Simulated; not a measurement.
# Sc4InSb: what a guessed cell relaxes into, part 2 of 2

Aim: relax a trial structure of Sc4InSb and see where it ends.

DFT PBE, scalar-relativistic, plane waves, PAW. The steps go on from the part before.

### 4 Spin check on a coarse mesh

input.yaml

```yaml
crystal:
  lattice:
    - [0.0, 4.16971084, 4.16971084]
    - [4.16971084, 0.0, 4.16971084]
    - [4.16971084, 4.16971084, 0.0]
  atoms:
    - { symbol: Sc, position: [0.3747200057, 0.3747200057, 0.875839983], spin: 1.0 }
    - { symbol: Sc, position: [0.3747200057, 0.3747200057, 0.3747200057], spin: 1.0 }
    - { symbol: Sc, position: [0.875839983, 0.3747200057, 0.3747200057], spin: 1.0 }
    - { symbol: Sc, position: [0.3747200057, 0.875839983, 0.3747200057], spin: 1.0 }
    - { symbol: In, position: [0.0, 0.0, 0.0] }
    - { symbol: Sb, position: [0.75, 0.75, 0.75] }
basis:
  ecutwfc: 420
kpoints:
  mp_grid: { grid: [4, 4, 4] }
hamiltonian:
  xc: pbe
scf:
  occupations: { method: gaussian, width: 0.1 }
  lower_state_search: "off"
output:
  forces: true
  stress: true
  eigenvalues: true
  populations: true
magnetization:
  spin_polarized: true
```

The run is started by

```bash
> dft run input.yaml --threads 1 --pin off --max-ram 2560MiB --backend cpu --events-out ev --progress --plain --runs-dir out
```

Log (excerpt; [...] marks lines left out):

```text
[...]
SCF converged after 17 iterations
Magnetization: 0.0000 μB (36.0000 up, 36.0000 down)
Absolute magnetization: 0.0000 μB (∫|ρ↑−ρ↓|, with the PAW one-centre terms)
Spin contamination: 0.0000 ħ² per cell (⟨S²⟩ above its minimum at these occupations)
Per-site moments (μB) at R_I (Å): [(3.2566584570679605e-6, 1.2135034145000987), (3.2566584571718927e-6, 1.2135034145000987), (3.2566584571586794e-6, 1.2135034145000987), (3.2566584570652627e-6, 1.2135034145000987), (1.6764366467333885e-7, 1.4258639394474126), (-9.956365982914033e-7, [...]
Free energy (F): -20625.830898 eV
[...]
E sigma→0 (E₀):  -20625.815256 eV
Entropy (-TS):   -0.031284 eV (-5.214 meV/atom)
Fermi energy:    10.482937 eV
[...]
--- Forces (eV/Å), atoms counted from 1 ---
  atom   1  Sc    -0.00181185    -0.00181185     0.00181185
  atom   2  Sc     0.00181185     0.00181185     0.00181185
  atom   3  Sc     0.00181185    -0.00181185    -0.00181185
  atom   4  Sc    -0.00181185     0.00181185    -0.00181185
  atom   5  In     0.00000000    -0.00000000     0.00000000
  atom   6  Sb    -0.00000000     0.00000000    -0.00000000
[...]
--- Stress (GPa, compression-positive) ---
        0.012800      -0.000000      -0.000000
       -0.000000       0.012800       0.000000
       -0.000000       0.000000       0.012800
  P = ⅓ Tr σ = 0.0128 GPa (0.128 kbar)
--- Band table (eV; the first three rows and the last of 16) ---
[...]
--- Löwdin populations: 6 sites ---
  site symbol       q [e]    m [muB]
     0     Sc     10.6432     0.0000
     1     Sc     10.6432     0.0000
     2     Sc     10.6432     0.0000
     3     Sc     10.6432     0.0000
     4     In     13.8557     0.0000
     5     Sb     15.2394    -0.0000
  spilling = 0.004615 (of n_electrons = 72.000000)
```

It took 26 s on 1 thread of Arm Neoverse V1, shared host; peak memory 0.42 GiB.

By site:

```tsv
atom	Löwdin electrons
Sc1	10.64
Sc2	10.64
Sc3	10.64
Sc4	10.64
In5	13.86
Sb6	15.24
```

The Löwdin counts miss 0.33 of the 72 electrons, which the atomic orbitals do not span, so they are no charges.

The same cell is solved with trial moments on Sc. The largest site moment that stays is 0.00 μB and the cell's total 0.00 μB. The workflow keeps spin only above 0.25 μB on a site, so the next run goes without spin.

### 5 Full relaxation

The end of the coarse run is made exact in the group found at a tolerance of 0.06 Å and reduced to its primitive cell.

input.yaml

```yaml
crystal:
  lattice:
    - [0.0, 4.16971084, 4.16971084]
    - [4.16971084, 0.0, 4.16971084]
    - [4.16971084, 4.16971084, 0.0]
  atoms:
    - { symbol: Sc, position: [0.3747200057, 0.3747200057, 0.875839983] }
    - { symbol: Sc, position: [0.3747200057, 0.3747200057, 0.3747200057] }
    - { symbol: Sc, position: [0.875839983, 0.3747200057, 0.3747200057] }
    - { symbol: Sc, position: [0.3747200057, 0.875839983, 0.3747200057] }
    - { symbol: In, position: [0.0, 0.0, 0.0] }
    - { symbol: Sb, position: [0.75, 0.75, 0.75] }
basis:
  ecutwfc: 420
kpoints:
  mp_grid: { grid: [8, 8, 8] }
hamiltonian:
  xc: pbe
scf:
  occupations: { method: gaussian, width: 0.1 }
output:
  forces: true
  stress: true
  eigenvalues: true
relax:
  adjacent_minimum: "off"
  f_tol: 0.01
  max_steps: 80
  cell: { stress_tol: 0.05 }
```

The run is started by

```bash
> dft run input.yaml --threads 1 --pin off --max-ram 2560MiB --backend cpu --events-out ev --progress --plain --runs-dir out
```

Log:

```text
Warning: RAYON_NUM_THREADS=1 ignored (pool sized by the plan → 1); use --threads N
[... 10 set-up lines as earlier in the session ...]
Crystal: 6 atoms, lattice volume = 144.993 Å³
Basis set: ecut = 420 eV, 2741 PW (Γ), exchange–correlation on 80×80×80 points (8 copies of the dense FFT grid, shifted against one another)
Bands: 44, of which v1, the nominal top of the filled ones, is band 36 counted from 1 (35 counted from 0)
[... 1 set-up line as earlier in the session ...]
Space group: F-43m (ITA 216), of the structure as read, at distance tolerance 5.3e-5 Å
k-points: 29 of 512 (time reversal used)
[... 10 set-up lines as earlier in the session ...]
SCF iter   1: F=—  HF=-20625.795840 eV  |F-HF|=—  |Δ(HF+E_count)|=         —  Δρ=2.44e-3  dr2=1.05e-2  ethr=1.77e-3  ⟨swp⟩=7.4  Hψ=5563  notcnv=0
preconditioner: auto → Kerker (q_TF=auto, 2.428 Å⁻¹)  [metal: Δε(μ)=0.008 eV  Ē_g=7.531 eV  σ=0.100 eV  W_gap=0.05  n_scr=26 (ndim 8)  ℏωp=16.9 eV  f_vac=0.000  D(μ)=8.93/eV (n_scr^D=88)]
SCF iter   2: F=—  HF=-20625.796507 eV  |F-HF|=—  |Δ(HF+E_count)|=   6.67e-4  Δρ=1.45e-3  dr2=3.18e-3  ethr=1.46e-5  ⟨swp⟩=2.1  Hψ=1681  notcnv=0  defer=1
SCF iter   3: F=—  HF=-20625.796669 eV  |F-HF|=—  |Δ(HF+E_count)|=   1.62e-4  Δρ=3.58e-4  dr2=1.78e-4  ethr=4.41e-6  ⟨swp⟩=2.1  Hψ=2184  notcnv=0  defer=1
SCF iter   4: F=—  HF=-20625.796657 eV  |F-HF|=—  |Δ(HF+E_count)|=   1.25e-5  Δρ=1.50e-4  dr2=3.77e-5  ethr=2.47e-7  ⟨swp⟩=2.2  Hψ=2090  notcnv=0  defer=1
SCF iter   5: F=—  HF=-20625.796664 eV  |F-HF|=—  |Δ(HF+E_count)|=   7.59e-6  Δρ=4.33e-5  dr2=3.61e-6  ethr=5.24e-8  ⟨swp⟩=2.0  Hψ=1406  notcnv=0  defer=1
SCF iter   6: F=-20625.796664 eV  HF=-20625.796664 eV  |F-HF|=2.19e-8  |Δ(HF+E_count)|=   1.58e-7  Δρ=6.10e-6  dr2=6.45e-8  ethr=1.39e-10  ⟨swp⟩=10.2  Hψ=6174  notcnv=0
SCF 1 converged in 6 iterations: F = -20625.796664 eV  dr2 = 6.45e-8
relax step   1: F+E_penalty+E_count = -20625.79666413 eV  Δ(F+E_penalty+E_count) = +0.000e0 eV  max|allowed force component| = 1.833e-2 eV/Å  Δτ_max = 0.0000 Å  P = +0.117 GPa  Ω = 144.993 Å³  (6 SCF iters, dr2 threshold 1.00e-7 eV, accepted)
Crystal: 6 atoms, lattice volume = 145.384 Å³
[... 2 set-up lines as earlier in the session ...]
iter 1 solved again at ethr=2.79e-6 eV; its pass at ethr=3.10e-3 eV (dr2=2.01e-3 eV) is discarded
SCF iter   1: F=—  HF=-20625.797152 eV  |F-HF|=—  |Δ(HF+E_count)|=         —  Δρ=6.20e-4  dr2=2.08e-3  ethr=2.79e-6  ⟨swp⟩=1.4  Hψ=5050  notcnv=0
preconditioner: auto → Kerker (q_TF=auto, 2.427 Å⁻¹)  [metal: Δε(μ)=0.003 eV  Ē_g=7.505 eV  σ=0.100 eV  W_gap=0.02  n_scr=26 (ndim 8)  ℏωp=16.9 eV  f_vac=0.000  D(μ)=8.88/eV (n_scr^D=88)]
SCF iter   2: F=—  HF=-20625.796844 eV  |F-HF|=—  |Δ(HF+E_count)|=   3.08e-4  Δρ=3.47e-4  dr2=7.07e-4  ethr=2.79e-6  ⟨swp⟩=1.0  Hψ=1277  notcnv=0
SCF iter   3: F=—  HF=-20625.796697 eV  |F-HF|=—  |Δ(HF+E_count)|=   1.47e-4  Δρ=3.40e-5  dr2=2.88e-6  ethr=9.81e-7  ⟨swp⟩=2.0  Hψ=1523  notcnv=0
SCF iter   4: F=—  HF=-20625.796690 eV  |F-HF|=—  |Δ(HF+E_count)|=   6.25e-6  Δρ=1.34e-5  dr2=5.85e-7  ethr=4.00e-9  ⟨swp⟩=2.0  Hψ=1570  notcnv=0
iter 5 did not close the SCF: its close was put off for the readings that it lacked (scf_convergence_deferred on its scf_iter line)
SCF iter   5: F=-20625.796690 eV  HF=-20625.796690 eV  |F-HF|=1.24e-8  |Δ(HF+E_count)|=   1.08e-7  Δρ=3.08e-6  dr2=2.27e-8  ethr=8.13e-10  ⟨swp⟩=2.0  Hψ=1539  notcnv=0
SCF iter   6: F=-20625.796690 eV  HF=-20625.796690 eV  |F-HF|=4.18e-10  |Δ(HF+E_count)|=   4.83e-9  Δρ=7.74e-7  dr2=8.78e-10  ethr=3.15e-11  ⟨swp⟩=3.6  Hψ=5049  notcnv=0
SCF 2 converged in 6 iterations: F = -20625.796690 eV  dr2 = 8.78e-10
relax step   2: F+E_penalty+E_count = -20625.79669032 eV  Δ(F+E_penalty+E_count) = -2.619e-5 eV  max|allowed force component| = 1.951e-2 eV/Å  Δτ_max = 0.0036 Å  P = -0.021 GPa  Ω = 145.384 Å³  energy of the carried Pulay correction = -7.521e-5 eV  (6 SCF iters, dr2 threshold 3.44e-8 eV, accepted)
Crystal: 6 atoms, lattice volume = 145.319 Å³
iter 1 solved again at ethr=5.76e-7 eV; its pass at ethr=3.10e-3 eV (dr2=4.15e-4 eV) is discarded
SCF iter   1: F=—  HF=-20625.796919 eV  |F-HF|=—  |Δ(HF+E_count)|=         —  Δρ=2.86e-4  dr2=4.29e-4  ethr=5.76e-7  ⟨swp⟩=1.4  Hψ=5079  notcnv=0
preconditioner: auto → Kerker (q_TF=auto, 2.427 Å⁻¹)  [metal: Δε(μ)=0.014 eV  Ē_g=7.496 eV  σ=0.100 eV  W_gap=0.08  n_scr=26 (ndim 8)  ℏωp=16.9 eV  f_vac=0.000  D(μ)=8.93/eV (n_scr^D=88)]
SCF iter   2: F=—  HF=-20625.796856 eV  |F-HF|=—  |Δ(HF+E_count)|=   6.34e-5  Δρ=1.62e-4  dr2=1.46e-4  ethr=5.76e-7  ⟨swp⟩=1.0  Hψ=1276  notcnv=0
SCF iter   3: F=—  HF=-20625.796827 eV  |F-HF|=—  |Δ(HF+E_count)|=   2.85e-5  Δρ=1.34e-5  dr2=5.86e-7  ethr=2.03e-7  ⟨swp⟩=2.0  Hψ=1506  notcnv=0
SCF iter   4: F=—  HF=-20625.796834 eV  |F-HF|=—  |Δ(HF+E_count)|=   6.66e-6  Δρ=4.64e-6  dr2=8.48e-8  ethr=8.14e-10  ⟨swp⟩=2.0  Hψ=1568  notcnv=0
iter 5 did not close the SCF: its close was put off for the readings that it lacked (scf_convergence_deferred on its scf_iter line)
SCF iter   5: F=-20625.796834 eV  HF=-20625.796834 eV  |F-HF|=3.75e-9  |Δ(HF+E_count)|=   1.83e-8  Δρ=1.12e-6  dr2=5.60e-9  ethr=1.18e-10  ⟨swp⟩=2.0  Hψ=1541  notcnv=0
SCF iter   6: F=-20625.796834 eV  HF=-20625.796834 eV  |F-HF|=3.64e-11  |Δ(HF+E_count)|=   1.18e-9  Δρ=2.39e-7  dr2=8.37e-11  ethr=7.77e-12  ⟨swp⟩=2.5  Hψ=4001  notcnv=0
SCF 3 converged in 6 iterations: F = -20625.796834 eV  dr2 = 8.37e-11
relax step   3: F+E_penalty+E_count = -20625.79683398 eV  Δ(F+E_penalty+E_count) = -1.437e-4 eV  max|allowed force component| = 3.446e-4 eV/Å  Δτ_max = 0.0019 Å  P = +0.003 GPa  Ω = 145.319 Å³  energy of the carried Pulay correction = -6.286e-5 eV  (6 SCF iters, dr2 threshold 2.38e-8 eV, accepted)
[... 1 set-up line as earlier in the session ...]
iter 1 solved again at ethr=7.33e-7 eV; its pass at ethr=3.10e-3 eV (dr2=5.28e-4 eV) is discarded
SCF iter   1: F=—  HF=-20625.796872 eV  |F-HF|=—  |Δ(HF+E_count)|=         —  Δρ=2.80e-6  dr2=3.40e-9  ethr=7.33e-7  ⟨swp⟩=3.6  Hψ=8585  notcnv=0
eigensolver tolerance schedule: the retry pair's looser diagonalisation over-reported the residual by 155060.66 of it (diagonalisation noise at an unbounded share of the residual, at the tolerance the schedule requests for it); recorded, not acted on — ethr = c·dr2/N_el stays at c = 1.0e-1
preconditioner: auto → Kerker (q_TF=auto, 2.427 Å⁻¹)  [metal: Δε(μ)=0.014 eV  Ē_g=7.497 eV  σ=0.100 eV  W_gap=0.08  n_scr=26 (ndim 8)  ℏωp=16.9 eV  f_vac=0.000  D(μ)=8.91/eV (n_scr^D=88)]
SCF iter   2: F=—  HF=-20625.796883 eV  |F-HF|=—  |Δ(HF+E_count)|=   1.12e-5  Δρ=1.53e-6  dr2=7.56e-10  ethr=4.73e-12  ⟨swp⟩=4.2  Hψ=3210  notcnv=0
SCF iter   3: F=—  HF=-20625.796883 eV  |F-HF|=—  |Δ(HF+E_count)|=  2.26e-10  Δρ=6.75e-7  dr2=2.16e-10  ethr=1.05e-12  ⟨swp⟩=3.0  Hψ=2439  notcnv=0
iter 4 did not close the SCF: its close was put off for the readings that it lacked (scf_convergence_deferred on its scf_iter line)
SCF iter   4: F=-20625.796883 eV  HF=-20625.796883 eV  |F-HF|=1.46e-11  |Δ(HF+E_count)|=  7.28e-11  Δρ=1.26e-7  dr2=2.67e-11  ethr=1.00e-12  ⟨swp⟩=1.0  Hψ=1276  notcnv=0
iter 5 did not close the SCF: its close was put off for the readings that it lacked (scf_convergence_deferred on its scf_iter line)
SCF iter   5: F=-20625.796883 eV  HF=-20625.796883 eV  |F-HF|=3.64e-12  |Δ(HF+E_count)|=  7.28e-12  Δρ=4.02e-8  dr2=4.32e-12  ethr=1.00e-12  ⟨swp⟩=1.0  Hψ=1276  notcnv=0
iter 6 did not close the SCF: its close was put off for the readings that it lacked (scf_convergence_deferred on its scf_iter line)
SCF iter   6: F=-20625.796883 eV  HF=-20625.796883 eV  |F-HF|=7.28e-12  |Δ(HF+E_count)|=  3.64e-12  Δρ=1.62e-8  dr2=6.28e-13  ethr=1.00e-12  ⟨swp⟩=1.0  Hψ=1276  notcnv=0
iter 7 did not close the SCF: its close was put off for the readings that it lacked (scf_convergence_deferred on its scf_iter line)
SCF iter   7: F=-20625.796883 eV  HF=-20625.796883 eV  |F-HF|=0.00e0  |Δ(HF+E_count)|=  3.64e-12  Δρ=6.64e-9  dr2=1.06e-13  ethr=1.00e-12  ⟨swp⟩=1.0  Hψ=1276  notcnv=0
SCF iter   8: F=-20625.796883 eV  HF=-20625.796883 eV  |F-HF|=7.28e-12  |Δ(HF+E_count)|=  7.28e-12  Δρ=3.00e-9  dr2=2.01e-14  ethr=1.00e-12  ⟨swp⟩=3.7  Hψ=3158  notcnv=0
SCF 4 converged in 8 iterations: F = -20625.796883 eV  dr2 = 2.01e-14
relax step   4: F+E_penalty+E_count = -20625.79688341 eV  Δ(F+E_penalty+E_count) = -4.942e-5 eV  max|allowed force component| = 3.448e-4 eV/Å  Δτ_max = 0.0000 Å  P = +0.003 GPa  Ω = 145.319 Å³  stress off target by 2.81e-3 GPa  SCF on the basis re-selected at this cell (its energy is not comparable with the rows above)  (8 SCF iters)
basis re-selected at this cell: Δ(F+E_penalty+E_count) = -4.942e-5 eV, ΔP = -0.000 GPa vs the last step (what re-selecting the basis moved, of the pressure what is left beyond the Pulay correction that the steps carried, after the strain that the cell walked since its last selection, with what the two solves' SCF thresholds leave and, on support functions, any second-order correction that the steps lacked; it is no measure of the basis error at this ecutwfc). This SCF's stress stands 2.81e-3 GPa from its target on what of the cell is left free (relax.cell.stress_tol is 5.00e-2 GPa) and its largest allowed force component is 3.45e-4 eV/Å (relax.f_tol is 1.00e-2 eV/Å): within both
SCF converged after 8 iterations
Free energy (F): -20625.796883 eV
Harris-Foulkes:  -20625.796883 eV  (|F-HF|=7.28e-12)
Internal energy: -20625.752309 eV  (E = F + TS)
E sigma→0 (E₀):  -20625.774596 eV
Entropy (-TS):   -0.044574 eV (-7.429 meV/atom)
Fermi energy:    10.485625 eV
--- Per-component energies (eV) ---
  E_band       = -802.654351
  E_kinetic    = 1496.351692
  E_local      = -5848.940106  (includes V_loc(G=0)·N_el)
  E_nonlocal   = 1066.910980
  E_hartree    = 2231.168439
  E_xc         = -771.782998
  E_vxc        = -713.267056  (∫ρ·V_xc dr)
  E_paw        = -12554.536878  (= ΣΔE_a)
  E_vpaw       = -1266.046815  (= ΣTr[D̂ρ^β])
  E_aug_tail   = 0.000072  (compensation charges beyond the density's cutoff)
  E_ewald      = -6244.923510
  E_smearing   = -0.044574  (= −TS)
  E_closure    = 0.000000  (closes the sum)
  Σ components = -20625.796883   (vs F -20625.796883, Δ=0.00e0)
--- Forces (eV/Å), atoms counted from 1 ---
  atom   1  Sc     0.00034480     0.00034480    -0.00034480
  atom   2  Sc    -0.00034480    -0.00034480    -0.00034480
  atom   3  Sc    -0.00034480     0.00034480     0.00034480
  atom   4  Sc     0.00034480    -0.00034480     0.00034480
  atom   5  In    -0.00000000    -0.00000000    -0.00000000
  atom   6  Sb     0.00000000     0.00000000     0.00000000
  max |Σ_I F_I| component: 1.85e-17 eV/Å
--- Stress (GPa, compression-positive) ---
        0.002809      -0.000000      -0.000000
       -0.000000       0.002809       0.000000
       -0.000000       0.000000       0.002809
  P = ⅓ Tr σ = 0.0028 GPa (0.028 kbar)
--- Band table (eV; the first three rows and the last of 29) ---
  k-point 0: bands = ["-39.1263", "-38.9954", "-38.9954", "-38.9954", "-18.4162", "-18.4162", "-18.4086", "-18.4086", "-18.4086", "-18.2015", "-17.9270", "-17.9270", "-17.9270", "-17.8388", "-17.8388", "-17.5547", "-17.5547", "-17.5547", "-17.3506", "-17.3506", "-17.3506", "-3.4541", "-3.4541", "-3.4443", "-3.4443", "-3.4443", "0.8296", "5.8875", "7.6300", "7.6300", "7.6300", "7.7792", "9.4504", "9.4504", "9.4504", "9.9911", "9.9911", "9.9911", "10.7489", "10.7489", "12.4592", "13.1434", "13.2862", "13.2862"]
  k-point 1: bands = ["-39.1227", "-38.9991", "-38.9954", "-38.9954", "-18.4159", "-18.4159", "-18.4085", "-18.4085", "-18.4084", "-18.1816", "-17.9215", "-17.9184", "-17.9184", "-17.8346", "-17.8346", "-17.5651", "-17.5651", "-17.5547", "-17.3792", "-17.3543", "-17.3543", "-3.4543", "-3.4543", "-3.4448", "-3.4441", "-3.4441", "0.8818", "5.6392", "7.6457", "7.6457", "7.6736", "8.0304", "9.2246", "9.4074", "9.4074", "10.0934", "10.0934", "10.1926", "10.8065", "10.8065", "12.3363", "12.8221", "12.8221", "13.1519"]
  k-point 2: bands = ["-39.1128", "-39.0093", "-38.9954", "-38.9954", "-18.4153", "-18.4153", "-18.4082", "-18.4082", "-18.4079", "-18.1320", "-17.9002", "-17.9002", "-17.8992", "-17.8164", "-17.8164", "-17.5963", "-17.5963", "-17.5547", "-17.4586", "-17.3624", "-17.3624", "-3.4549", "-3.4549", "-3.4461", "-3.4435", "-3.4435", "1.0168", "5.2079", "7.4626", "7.6862", "7.6862", "8.4538", "9.3563", "9.3563", "9.4616", "10.2623", "10.2623", "10.4822", "10.9970", "10.9970", "11.7718", "12.1718", "12.1718", "13.1330"]
  k-point 28: bands = ["-39.0619", "-39.0606", "-38.9955", "-38.9955", "-18.4142", "-18.4131", "-18.4079", "-18.4076", "-18.4073", "-17.9079", "-17.9052", "-17.8470", "-17.8469", "-17.7249", "-17.7225", "-17.7150", "-17.7124", "-17.6075", "-17.6073", "-17.4147", "-17.4145", "-3.4575", "-3.4553", "-3.4483", "-3.4432", "-3.4422", "1.3497", "4.8805", "6.5781", "6.7390", "8.6649", "9.1864", "9.4492", "9.5349", "10.3756", "10.4849", "10.5656", "10.6173", "11.1586", "11.1994", "11.8263", "11.8785", "12.1446", "12.2786"]
--- Relaxed structure (3 steps of the walk, 3 accepted, 1 SCFs on fresh bases) ---
  F+E_penalty+E_count = -20625.79688341 eV   max|allowed force component| = 3.448e-4 eV/Å   (the final SCF, on the basis selected at the relaxed cell)
  cell:  # Å, volume = 145.3194 Å³
    - [1.8852876521713683e-33, 4.172834747825841, 4.172834747825841]
    - [4.172834747825841, 4.10177448648095e-33, 4.172834747825841]
    - [4.172834747825841, 4.172834747825841, 3.592237283191391e-33]
  atoms:
    - { symbol: Sc, position: [0.37484290251279573, 0.37484290251279573, 0.875471292461613] }
    - { symbol: Sc, position: [0.37484290251279573, 0.37484290251279573, 0.37484290251279573] }
    - { symbol: Sc, position: [0.875471292461613, 0.37484290251279573, 0.3748429025127956] }
    - { symbol: Sc, position: [0.37484290251279573, 0.875471292461613, 0.3748429025127956] }
    - { symbol: In, position: [-3.466914342141719e-20, -1.7334573326295005e-20, 1.7334566863947763e-20] }
    - { symbol: Sb, position: [0.75, 0.75, 0.75] }
```

It took 91 s on 1 thread of Arm Neoverse V1, shared host; peak memory 0.47 GiB.

Step by step:

```csv
step,energy from step 1 (eV/cell),largest force component (eV/Å),pressure (GPa),volume (Å³)
1,0.0000,0.0183,0.12,144.99
2,0.0000,0.0195,-0.02,145.38
3,-0.0002,0.0003,0.00,145.32
4,-0.0002,0.0003,0.00,145.32
```

Step 1 is the start. Step 4 repeats the geometry before it on a plane-wave basis chosen anew for that cell, so its energy need not be comparable with the rows above.

Lengths and angles in the start's conventional setting:

|  | before | after | change |
| --- | --- | --- | --- |
| a (Å) | 8.339 | 8.346 | +0.1 % |
| b (Å) | 8.339 | 8.346 | +0.1 % |
| c (Å) | 8.339 | 8.346 | +0.1 % |
| volume (Å³/atom) | 24.17 | 24.22 | +0.2 % |
| shortest distance (Å) | 2.942 | 2.947 | +0.2 % |
| space group (0.01 Å) | F-43m | F-43m | same |

Forces and stress were held to the start's 24 operations: a distortion of lower symmetry was not tested.

### 6 Summary of results

What follows sums up all 2 parts. Changes of volume or cell count from the first structure of part 1.

```
                              quantity                                                                      value
symmetry at the end (tolerance 0.05 Å)                                                space group F-43m (No. 216)
                     conventional cell  a = 8.346 Å, b = 8.346 Å, c = 8.346 Å, α = 90.00°, β = 90.00°, γ = 90.00°
                                volume                                                              24.22 Å³/atom
              energy over the elements                                                              -0.03 eV/atom
                       gap on the mesh                                                               none (metal)
```

The space group F-43m (No. 216) is kept, and the volume per atom grows by 20.7 % from the first guess. The formation energy of this structure is too near zero to say whether it is bound against the elements. No finished test with a distortion of lower symmetry is shown, so the end may be a saddle point. The runs treat Sb without spin-orbit coupling. Other magnetic orders were not searched.
